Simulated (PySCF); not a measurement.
# Ge2H7PS: core binding energies at several levels of theory, part 2 of 2

PySCF 2.14.0. Atoms count from 0.

### 7 Core-electron binding energies: HF, X2C

Job settings and geometry (Å):

```
{"job": {"kind": "xps", "xc": "HF"}, "charge": 0, "multiplicity": 1}
P     -1.836174     0.222206    -1.076897
Ge    -0.980093    -0.433238     0.984912
S      0.840085     0.785438     1.397833
Ge     1.984896     0.402388    -0.481001
H     -2.384388     1.431277    -0.551172
H     -3.051964    -0.512781    -0.909669
H     -1.917652    -0.166567     2.176156
H     -0.614498    -1.928921     0.907741
H      1.501196     1.327929    -1.608888
H      3.449823     0.705344    -0.130943
H      1.810907    -1.070252    -0.893152
```

Level: delta-SCF UKS HF, pcX-2 on the ionised atom, pcseg-1 elsewhere, spin-free X2C.

Standard output:

```text
ground state, core basis on atom 0 (P), 167 functions
  cycle   1  E = -4928.73496322  |g| = 3.56e-01
  cycle   2  E = -4928.78681214  |g| = 1.44e-01
  cycle   3  E = -4928.79437841  |g| = 4.03e-02
  cycle   4  E = -4928.79537022  |g| = 8.48e-03
  cycle   5  E = -4928.79541798  |g| = 2.57e-03
  cycle   6  E = -4928.79542433  |g| = 7.12e-04
  cycle   7  E = -4928.79542479  |g| = 2.11e-04
  E(ground) = -4928.79542479 Eh
hole in P 1s of atom 0
  cycle   1  E = -4848.62198031  |g| = 4.68e+00
  cycle   2  E = -4849.61143165  |g| = 1.09e+00
  cycle   3  E = -4849.74578452  |g| = 1.16e-01
  cycle   4  E = -4849.75025315  |g| = 2.35e-02
  cycle   5  E = -4849.75057961  |g| = 5.90e-03
  cycle   6  E = -4849.75062929  |g| = 3.00e-03
  cycle   7  E = -4849.75064766  |g| = 1.71e-03
  cycle   8  E = -4849.75065699  |g| = 8.49e-04
  cycle   9  E = -4849.75065952  |g| = 3.66e-04
  E(ion) = -4849.75065952 Eh   <S^2> = 0.7553   hole on atom = 1.000   binding energy = 2150.918 eV
hole in P 2p of atom 0
  cycle   1  E = -4923.40729454  |g| = 1.34e+00
  cycle   2  E = -4923.73864646  |g| = 4.88e-01
  cycle   3  E = -4923.79019282  |g| = 3.25e-02
  cycle   4  E = -4923.79099861  |g| = 1.37e-02
  cycle   5  E = -4923.79118358  |g| = 5.96e-03
  cycle   6  E = -4923.79125210  |g| = 2.92e-03
  cycle   7  E = -4923.79127257  |g| = 1.56e-03
  cycle   8  E = -4923.79128009  |g| = 7.95e-04
  cycle   9  E = -4923.79128225  |g| = 3.02e-04
  E(ion) = -4923.79128225 Eh   <S^2> = 0.7611   hole on atom = 1.002   binding energy = 136.170 eV
  2p3/2 = 135.898 eV   2p1/2 = 136.750 eV
ground state, core basis on atom 2 (S), 167 functions
  cycle   1  E = -4928.83545237  |g| = 9.80e-02
  cycle   2  E = -4928.83566020  |g| = 8.27e-03
  cycle   3  E = -4928.83567220  |g| = 2.35e-03
  cycle   4  E = -4928.83567405  |g| = 7.71e-04
  cycle   5  E = -4928.83567450  |g| = 2.28e-04
  E(ground) = -4928.83567450 Eh
hole in S 1s of atom 2
  cycle   1  E = -4836.60444588  |g| = 5.05e+00
  cycle   2  E = -4837.63824574  |g| = 1.17e+00
  cycle   3  E = -4837.80409145  |g| = 1.45e-01
  cycle   4  E = -4837.81077236  |g| = 2.58e-02
  cycle   5  E = -4837.81106839  |g| = 4.09e-03
  cycle   6  E = -4837.81109110  |g| = 1.74e-03
  cycle   7  E = -4837.81109646  |g| = 8.36e-04
  cycle   8  E = -4837.81109805  |g| = 2.95e-04
  E(ion) = -4837.81109805 Eh   <S^2> = 0.7539   hole on atom = 1.000   binding energy = 2476.905 eV
hole in S 2p of atom 2
  cycle   1  E = -4922.21110479  |g| = 1.50e+00
  cycle   2  E = -4922.57956809  |g| = 5.86e-01
  cycle   3  E = -4922.65791846  |g| = 3.06e-02
  cycle   4  E = -4922.65856213  |g| = 1.04e-02
  cycle   5  E = -4922.65865827  |g| = 3.82e-03
  cycle   6  E = -4922.65868153  |g| = 1.26e-03
  cycle   7  E = -4922.65868426  |g| = 4.86e-04
  E(ion) = -4922.65868426 Eh   <S^2> = 0.7580   hole on atom = 1.001   binding energy = 168.084 eV
  2p3/2 = 167.706 eV   2p1/2 = 168.891 eV
```

Wall time 31 s (1 thread of Arm Neoverse V2, shared host); peak memory 0.71 GiB.

The holes in one table. −ε is the ground-state orbital energy:

```csv
hole,stands for,environment,ΔSCF (eV; 2p as the shell's mean),−ε (eV),⟨S²⟩
P1s on P0,P0,"phosphorus bonded to Ge, 2 H",2150.92,2181.6,0.755
P2p on P0,P0,"phosphorus bonded to Ge, 2 H",136.18,146.6,0.761
S1s on S2,S2,sulfur bonded to 2 Ge,2476.90,2509.7,0.754
S2p on S2,S2,sulfur bonded to 2 Ge,168.10,180.3,0.758
```

With the spin-orbit splitting: P0 2p3/2 135.90, 2p1/2 136.75 eV; S2 2p3/2 167.71, 2p1/2 168.89 eV. The table gives each 2p level as the mean over the whole 2p shell (two parts 2p3/2, one part 2p1/2), which differs a little from the single hole in the log.

### 8 Core holes by ΔSCF: SCAN, X2C

Settings changed since step 7:

```diff
@@ -1,2 +1,2 @@
-{"job": {"kind": "xps", "xc": "HF"}, "charge": 0, "multiplicity": 1}
+{"job": {"kind": "xps", "basis": "pcX-1"}, "charge": 0, "multiplicity": 1}
 P     -1.836174     0.222206    -1.076897
```

Method: delta-SCF UKS SCAN, pcX-1 on the ionised atom, pcseg-1 elsewhere, spin-free X2C.

Standard output:

```text
ground state, core basis on atom 0 (P), 147 functions
  cycle   1  E = -4933.50473330  |g| = 3.38e-01
  cycle   2  E = -4933.44441194  |g| = 5.30e-01
  cycle   3  E = -4933.53698981  |g| = 7.35e-02
  cycle   4  E = -4933.53881921  |g| = 3.06e-02
  cycle   5  E = -4933.53911302  |g| = 6.07e-03
  cycle   6  E = -4933.53911385  |g| = 2.54e-03
  cycle   7  E = -4933.53912289  |g| = 7.83e-04
  cycle   8  E = -4933.53912439  |g| = 1.57e-04
  E(ground) = -4933.80657972 Eh
hole in P 1s of atom 0
  cycle   1  E = -4853.37023966  |g| = 4.71e+00
  cycle   2  E = -4851.59004771  |g| = 2.53e+00
  cycle   3  E = -4844.92292513  |g| = 2.52e+00
  cycle   4  E = -4854.48273056  |g| = 2.73e-01
  cycle   5  E = -4854.47267674  |g| = 2.90e-01
  cycle   6  E = -4854.52599430  |g| = 5.58e-02
  cycle   7  E = -4854.52773338  |g| = 2.28e-02
  cycle   8  E = -4854.52806321  |g| = 5.75e-03
  cycle   9  E = -4854.52809060  |g| = 9.01e-04
  cycle  10  E = -4854.52809218  |g| = 4.76e-04
  E(ion) = -4854.79752151 Eh   <S^2> = 0.7521   hole on atom = 1.000   binding energy = 2149.946 eV
hole in P 2p of atom 0
  cycle   1  E = -4928.10564584  |g| = 1.38e+00
  cycle   2  E = -4926.17518002  |g| = 1.72e+00
  cycle   3  E = -4927.87551302  |g| = 8.56e-01
  cycle   4  E = -4928.48486018  |g| = 1.35e-01
  cycle   5  E = -4928.49439437  |g| = 1.05e-01
  cycle   6  E = -4928.50240893  |g| = 2.32e-02
  cycle   7  E = -4928.50274660  |g| = 7.18e-03
  cycle   8  E = -4928.50277843  |g| = 2.95e-03
  cycle   9  E = -4928.50278604  |g| = 1.24e-03
  cycle  10  E = -4928.50278557  |g| = 4.43e-04
  E(ion) = -4928.78106987 Eh   <S^2> = 0.7534   hole on atom = 1.002   binding energy = 136.751 eV
  2p3/2 = 136.526 eV   2p1/2 = 137.413 eV
ground state, core basis on atom 2 (S), 147 functions
  cycle   1  E = -4933.56630782  |g| = 2.66e-01
  cycle   2  E = -4933.56456519  |g| = 9.16e-02
  cycle   3  E = -4933.56246715  |g| = 1.22e-01
  cycle   4  E = -4933.56768728  |g| = 1.18e-02
  cycle   5  E = -4933.56772659  |g| = 4.29e-03
  cycle   6  E = -4933.56773403  |g| = 7.19e-04
  cycle   7  E = -4933.56773342  |g| = 2.00e-04
  E(ground) = -4933.85064467 Eh
hole in S 1s of atom 2
  cycle   1  E = -4841.33679121  |g| = 5.08e+00
  cycle   2  E = -4841.52353357  |g| = 2.19e+00
  cycle   3  E = -4841.72681781  |g| = 1.16e+00
  cycle   4  E = -4842.49735267  |g| = 3.53e-01
  cycle   5  E = -4842.57111210  |g| = 9.33e-02
  cycle   6  E = -4842.57540560  |g| = 3.94e-02
  cycle   7  E = -4842.57639763  |g| = 7.00e-03
  cycle   8  E = -4842.57642925  |g| = 2.97e-03
  cycle   9  E = -4842.57643565  |g| = 4.51e-04
  E(ion) = -4842.85217895 Eh   <S^2> = 0.7513   hole on atom = 1.000   binding energy = 2476.194 eV
hole in S 2p of atom 2
  cycle   1  E = -4926.89387484  |g| = 1.52e+00
  cycle   2  E = -4926.69259658  |g| = 1.33e+00
  cycle   3  E = -4927.27933585  |g| = 3.28e-01
  cycle   4  E = -4927.34525301  |g| = 1.16e-01
  cycle   5  E = -4927.35466704  |g| = 4.19e-02
  cycle   6  E = -4927.35590731  |g| = 1.34e-02
  cycle   7  E = -4927.35603063  |g| = 3.98e-03
  cycle   8  E = -4927.35604287  |g| = 9.36e-04
  cycle   9  E = -4927.35604759  |g| = 4.35e-04
  E(ion) = -4927.64714006 Eh   <S^2> = 0.7533   hole on atom = 1.001   binding energy = 168.806 eV
  2p3/2 = 168.559 eV   2p1/2 = 169.795 eV
```

Wall time 19 s (1 thread of Arm Neoverse V2, shared host); peak memory 0.42 GiB.

The holes in one table. −ε is the ground-state orbital energy:

```
     hole  stands for                   environment  ΔSCF (eV; 2p as the shell's mean)  −ε (eV)   ⟨S²⟩
P1s on P0          P0  phosphorus bonded to Ge, 2 H                            2149.95   2093.0  0.752
P2p on P0          P0  phosphorus bonded to Ge, 2 H                             136.82    126.0  0.753
S1s on S2          S2         sulfur bonded to 2 Ge                            2476.19   2414.7  0.751
S2p on S2          S2         sulfur bonded to 2 Ge                             168.97    157.9  0.753
```

With the spin-orbit splitting: P0 2p3/2 136.53, 2p1/2 137.41 eV; S2 2p3/2 168.56, 2p1/2 169.80 eV. The table gives each 2p level as the mean over the whole 2p shell (two parts 2p3/2, one part 2p1/2), which differs a little from the single hole in the log.

### 9 X-ray photoelectron lines: SCAN, X2C

Settings changed since step 8:

```diff
@@ -1,2 +1,2 @@
-{"job": {"kind": "xps", "basis": "pcX-1"}, "charge": 0, "multiplicity": 1}
+{"job": {"kind": "xps", "basis": "def2-TZVP"}, "charge": 0, "multiplicity": 1}
 P     -1.836174     0.222206    -1.076897
```

With the program's defaults for keys left out, this is: delta-SCF UKS SCAN, def2-TZVP on the ionised atom, pcseg-1 elsewhere, spin-free X2C.

Standard output:

```text
ground state, core basis on atom 0 (P), 144 functions
  cycle   1  E = -4933.42527151  |g| = 3.38e-01
  cycle   2  E = -4933.36597779  |g| = 5.29e-01
  cycle   3  E = -4933.45802650  |g| = 7.64e-02
  cycle   4  E = -4933.46004027  |g| = 2.89e-02
  cycle   5  E = -4933.46029661  |g| = 6.09e-03
  cycle   6  E = -4933.46030833  |g| = 2.59e-03
  cycle   7  E = -4933.46030817  |g| = 9.11e-04
  cycle   8  E = -4933.46031102  |g| = 1.43e-04
  E(ground) = -4933.72946831 Eh
hole in P 1s of atom 0
  cycle   1  E = -4853.26957078  |g| = 3.19e+00
  cycle   2  E = -4850.73891507  |g| = 2.45e+00
  cycle   3  E = -4845.16019991  |g| = 2.43e+00
  cycle   4  E = -4854.24686806  |g| = 2.80e-01
  cycle   5  E = -4854.22237134  |g| = 3.40e-01
  cycle   6  E = -4854.29873093  |g| = 5.09e-02
  cycle   7  E = -4854.30031942  |g| = 1.65e-02
  cycle   8  E = -4854.30050404  |g| = 5.10e-03
  cycle   9  E = -4854.30052216  |g| = 1.11e-03
  cycle  10  E = -4854.30052526  |g| = 6.13e-04
  cycle  11  E = -4854.30052709  |g| = 2.40e-04
  E(ion) = -4854.57143529 Eh   <S^2> = 0.7520   hole on atom = 1.000   binding energy = 2154.000 eV
hole in P 2p of atom 0
  cycle   1  E = -4928.02227171  |g| = 1.33e+00
  cycle   2  E = -4925.69471024  |g| = 1.86e+00
  cycle   3  E = -4927.82796831  |g| = 8.25e-01
  cycle   4  E = -4928.39558162  |g| = 1.49e-01
  cycle   5  E = -4928.40309928  |g| = 1.21e-01
  cycle   6  E = -4928.41381504  |g| = 2.12e-02
  cycle   7  E = -4928.41411438  |g| = 6.40e-03
  cycle   8  E = -4928.41414800  |g| = 2.59e-03
  cycle   9  E = -4928.41414741  |g| = 1.21e-03
  cycle  10  E = -4928.41415020  |g| = 4.87e-04
  E(ion) = -4928.69540483 Eh   <S^2> = 0.7534   hole on atom = 1.002   binding energy = 136.984 eV
  2p3/2 = 136.763 eV   2p1/2 = 137.637 eV
ground state, core basis on atom 2 (S), 144 functions
  cycle   1  E = -4933.45660212  |g| = 5.78e-02
  cycle   2  E = -4933.45499565  |g| = 8.52e-02
  cycle   3  E = -4933.45760948  |g| = 1.26e-02
  cycle   4  E = -4933.45765208  |g| = 4.58e-03
  cycle   5  E = -4933.45765456  |g| = 6.46e-04
  cycle   6  E = -4933.45766100  |g| = 2.01e-04
  E(ground) = -4933.74302437 Eh
hole in S 1s of atom 2
  cycle   1  E = -4841.20761066  |g| = 3.45e+00
  cycle   2  E = -4840.09920661  |g| = 2.18e+00
  cycle   3  E = -4834.11224443  |g| = 2.40e+00
  cycle   4  E = -4842.30155278  |g| = 1.30e-01
  cycle   5  E = -4842.30321982  |g| = 1.26e-01
  cycle   6  E = -4842.31278495  |g| = 2.39e-02
  cycle   7  E = -4842.31316787  |g| = 7.44e-03
  cycle   8  E = -4842.31321097  |g| = 1.87e-03
  cycle   9  E = -4842.31321684  |g| = 6.59e-04
  cycle  10  E = -4842.31321539  |g| = 1.67e-04
  E(ion) = -4842.59291016 Eh   <S^2> = 0.7512   hole on atom = 1.000   binding energy = 2480.321 eV
hole in S 2p of atom 2
  cycle   1  E = -4926.77805339  |g| = 1.47e+00
  cycle   2  E = -4926.28276981  |g| = 1.40e+00
  cycle   3  E = -4927.08026656  |g| = 4.37e-01
  cycle   4  E = -4927.21653514  |g| = 1.41e-01
  cycle   5  E = -4927.23053488  |g| = 5.31e-02
  cycle   6  E = -4927.23262797  |g| = 1.20e-02
  cycle   7  E = -4927.23271350  |g| = 5.41e-03
  cycle   8  E = -4927.23273152  |g| = 1.29e-03
  cycle   9  E = -4927.23273488  |g| = 5.48e-04
  cycle  10  E = -4927.23273522  |g| = 2.21e-04
  E(ion) = -4927.52653083 Eh   <S^2> = 0.7535   hole on atom = 1.001   binding energy = 169.159 eV
  2p3/2 = 168.902 eV   2p1/2 = 170.116 eV
```

It took 21 s on 1 thread of Arm Neoverse V2, shared host; peak memory 0.43 GiB.

Binding energies by hole, beside the orbital energy of the ground state; the difference holds orbital relaxation and, for a density functional, its self-interaction error:

```csv
hole,stands for,environment,ΔSCF (eV; 2p as the shell's mean),−ε (eV),⟨S²⟩
P1s on P0,P0,"phosphorus bonded to Ge, 2 H",2154.00,2094.1,0.752
P2p on P0,P0,"phosphorus bonded to Ge, 2 H",137.05,126.2,0.753
S1s on S2,S2,sulfur bonded to 2 Ge,2480.32,2415.9,0.751
S2p on S2,S2,sulfur bonded to 2 Ge,169.31,158.1,0.753
```

With the spin-orbit splitting: P0 2p3/2 136.76, 2p1/2 137.64 eV; S2 2p3/2 168.90, 2p1/2 170.12 eV. The table gives each 2p level as the mean over the whole 2p shell (two parts 2p3/2, one part 2p1/2), which differs a little from the single hole in the log.

### 10 X-ray photoelectron lines: SCAN, non-relativistic

Settings changed since step 9:

```diff
@@ -1,2 +1,2 @@
-{"job": {"kind": "xps", "basis": "def2-TZVP"}, "charge": 0, "multiplicity": 1}
+{"job": {"kind": "xps", "x2c": false}, "charge": 0, "multiplicity": 1}
 P     -1.836174     0.222206    -1.076897
```

Level: delta-SCF UKS SCAN, pcX-2 on the ionised atom, pcseg-1 elsewhere, non-relativistic.

Standard output:

```text
ground state, core basis on atom 0 (P), 167 functions
  cycle   1  E = -4897.26499247  |g| = 5.16e-01
  cycle   2  E = -4897.20176274  |g| = 5.70e-01
  cycle   3  E = -4897.29583118  |g| = 1.85e-01
  cycle   4  E = -4897.30714475  |g| = 5.73e-02
  cycle   5  E = -4897.30823461  |g| = 1.36e-02
  cycle   6  E = -4897.30828356  |g| = 3.54e-03
  cycle   7  E = -4897.30829315  |g| = 1.34e-03
  cycle   8  E = -4897.30829258  |g| = 3.93e-04
  E(ground) = -4897.57433443 Eh
hole in P 1s of atom 0
  cycle   1  E = -4817.36234545  |g| = 4.68e+00
  cycle   2  E = -4814.99863453  |g| = 2.75e+00
  cycle   3  E = -4807.67116995  |g| = 2.75e+00
  cycle   4  E = -4818.45843035  |g| = 3.11e-01
  cycle   5  E = -4818.45128789  |g| = 3.20e-01
  cycle   6  E = -4818.51311730  |g| = 4.38e-02
  cycle   7  E = -4818.51413868  |g| = 2.24e-02
  cycle   8  E = -4818.51443239  |g| = 7.88e-03
  cycle   9  E = -4818.51447407  |g| = 1.30e-03
  cycle  10  E = -4818.51447665  |g| = 6.41e-04
  cycle  11  E = -4818.51447699  |g| = 2.43e-04
  E(ion) = -4818.78102806 Eh   <S^2> = 0.7522   hole on atom = 1.000   binding energy = 2144.075 eV
hole in P 2p of atom 0
  cycle   1  E = -4891.87552519  |g| = 1.38e+00
  cycle   2  E = -4889.65303322  |g| = 1.89e+00
  cycle   3  E = -4891.69259384  |g| = 8.29e-01
  cycle   4  E = -4892.25835300  |g| = 1.47e-01
  cycle   5  E = -4892.26429530  |g| = 1.17e-01
  cycle   6  E = -4892.27380205  |g| = 2.61e-02
  cycle   7  E = -4892.27423536  |g| = 7.22e-03
  cycle   8  E = -4892.27427035  |g| = 2.94e-03
  cycle   9  E = -4892.27427166  |g| = 1.06e-03
  cycle  10  E = -4892.27427307  |g| = 5.57e-04
  cycle  11  E = -4892.27427596  |g| = 2.44e-04
  E(ion) = -4892.55129826 Eh   <S^2> = 0.7537   hole on atom = 1.002   binding energy = 136.684 eV
  2p3/2 = 136.457 eV   2p1/2 = 137.337 eV
ground state, core basis on atom 2 (S), 167 functions
  cycle   1  E = -4897.30491645  |g| = 6.37e-02
  cycle   2  E = -4897.30346251  |g| = 8.71e-02
  cycle   3  E = -4897.30574068  |g| = 1.32e-02
  cycle   4  E = -4897.30580144  |g| = 4.66e-03
  cycle   5  E = -4897.30580661  |g| = 1.28e-03
  cycle   6  E = -4897.30580974  |g| = 2.49e-04
  E(ground) = -4897.58839509 Eh
hole in S 1s of atom 2
  cycle   1  E = -4805.36947836  |g| = 5.04e+00
  cycle   2  E = -4804.62282048  |g| = 2.48e+00
  cycle   3  E = -4798.15941471  |g| = 2.46e+00
  cycle   4  E = -4806.42844880  |g| = 4.37e-01
  cycle   5  E = -4806.58028432  |g| = 1.65e-01
  cycle   6  E = -4806.59368524  |g| = 1.00e-01
  cycle   7  E = -4806.60002845  |g| = 2.09e-02
  cycle   8  E = -4806.60028048  |g| = 1.02e-02
  cycle   9  E = -4806.60035045  |g| = 2.23e-03
  cycle  10  E = -4806.60034891  |g| = 5.86e-04
  cycle  11  E = -4806.60035459  |g| = 1.39e-04
  E(ion) = -4806.87413255 Eh   <S^2> = 0.7513   hole on atom = 1.000   binding energy = 2468.461 eV
hole in S 2p of atom 2
  cycle   1  E = -4890.63446481  |g| = 1.53e+00
  cycle   2  E = -4890.26805175  |g| = 1.43e+00
  cycle   3  E = -4890.98650266  |g| = 3.85e-01
  cycle   4  E = -4891.08155147  |g| = 1.42e-01
  cycle   5  E = -4891.09488247  |g| = 5.08e-02
  cycle   6  E = -4891.09660733  |g| = 1.80e-02
  cycle   7  E = -4891.09682002  |g| = 5.60e-03
  cycle   8  E = -4891.09683970  |g| = 1.21e-03
  cycle   9  E = -4891.09684124  |g| = 5.98e-04
  cycle  10  E = -4891.09684096  |g| = 2.00e-04
  E(ion) = -4891.38681330 Eh   <S^2> = 0.7536   hole on atom = 1.001   binding energy = 168.754 eV
  2p3/2 = 168.487 eV   2p1/2 = 169.707 eV
```

It took 22 s on 1 thread of Arm Neoverse V2, shared host; peak memory 0.51 GiB.

The holes in one table. −ε is the ground-state orbital energy:

| hole | stands for | environment | ΔSCF (eV; 2p as the shell's mean) | −ε (eV) | ⟨S²⟩ |
| --- | --- | --- | --- | --- | --- |
| P1s on P0 | P0 | phosphorus bonded to Ge, 2 H | 2144.08 | 2087.4 | 0.752 |
| P2p on P0 | P0 | phosphorus bonded to Ge, 2 H | 136.75 | 126.0 | 0.754 |
| S1s on S2 | S2 | sulfur bonded to 2 Ge | 2468.46 | 2407.4 | 0.751 |
| S2p on S2 | S2 | sulfur bonded to 2 Ge | 168.89 | 157.9 | 0.754 |

With the spin-orbit splitting: P0 2p3/2 136.46, 2p1/2 137.34 eV; S2 2p3/2 168.49, 2p1/2 169.71 eV. The table gives each 2p level as the mean over the whole 2p shell (two parts 2p3/2, one part 2p1/2), which differs a little from the single hole in the log.

### 11 Results

What follows sums up all 2 parts.

| quantity | value |
| --- | --- |
| point group | C1 |
| rotational constants (main isotopes) | 2.40, 0.87, 0.70 GHz |
| P1s binding energies, SCAN/pcX-2 | P0 2149.92 eV |
| P2p binding energies, SCAN/pcX-2 | P0 136.70 eV |
| S1s binding energies, SCAN/pcX-2 | S2 2476.17 eV |
| S2p binding energies, SCAN/pcX-2 | S2 168.85 eV |
| P1s binding energies, B3LYP/pcX-2 | P0 2148.17 eV |
| P2p binding energies, B3LYP/pcX-2 | P0 136.50 eV |
| S1s binding energies, B3LYP/pcX-2 | S2 2473.97 eV |
| S2p binding energies, B3LYP/pcX-2 | S2 168.46 eV |
| P1s binding energies, PBE0/pcX-2 | P0 2147.47 eV |
| P2p binding energies, PBE0/pcX-2 | P0 136.27 eV |
| S1s binding energies, PBE0/pcX-2 | S2 2473.40 eV |
| S2p binding energies, PBE0/pcX-2 | S2 168.33 eV |
| P1s binding energies, PBE/pcX-2 | P0 2146.18 eV |
| P2p binding energies, PBE/pcX-2 | P0 135.88 eV |
| S1s binding energies, PBE/pcX-2 | S2 2472.08 eV |
| S2p binding energies, PBE/pcX-2 | S2 167.96 eV |
| P1s binding energies, HF/pcX-2 | P0 2150.92 eV |
| P2p binding energies, HF/pcX-2 | P0 136.18 eV |
| S1s binding energies, HF/pcX-2 | S2 2476.90 eV |
| S2p binding energies, HF/pcX-2 | S2 168.10 eV |
| P1s binding energies, SCAN/pcX-1 | P0 2149.95 eV |
| P2p binding energies, SCAN/pcX-1 | P0 136.82 eV |
| S1s binding energies, SCAN/pcX-1 | S2 2476.19 eV |
| S2p binding energies, SCAN/pcX-1 | S2 168.97 eV |
| P1s binding energies, SCAN/def2-TZVP | P0 2154.00 eV |
| P2p binding energies, SCAN/def2-TZVP | P0 137.05 eV |
| S1s binding energies, SCAN/def2-TZVP | S2 2480.32 eV |
| S2p binding energies, SCAN/def2-TZVP | S2 169.31 eV |
| P1s binding energies, SCAN/pcX-2, non-relativistic | P0 2144.08 eV |
| P2p binding energies, SCAN/pcX-2, non-relativistic | P0 136.75 eV |
| S1s binding energies, SCAN/pcX-2, non-relativistic | S2 2468.46 eV |
| S2p binding energies, SCAN/pcX-2, non-relativistic | S2 168.89 eV |

What this shows: Single values in the summary come from the first run of each kind that ended normally (SCAN/pcX-2), which need not be the best level. Over 10 steps the energy fell by 0.159 eV; of the close pairs, Ge3–H9 changed most, 1.467 to 1.536 Å. No frequency check was run at this level, so the end point may be a saddle.
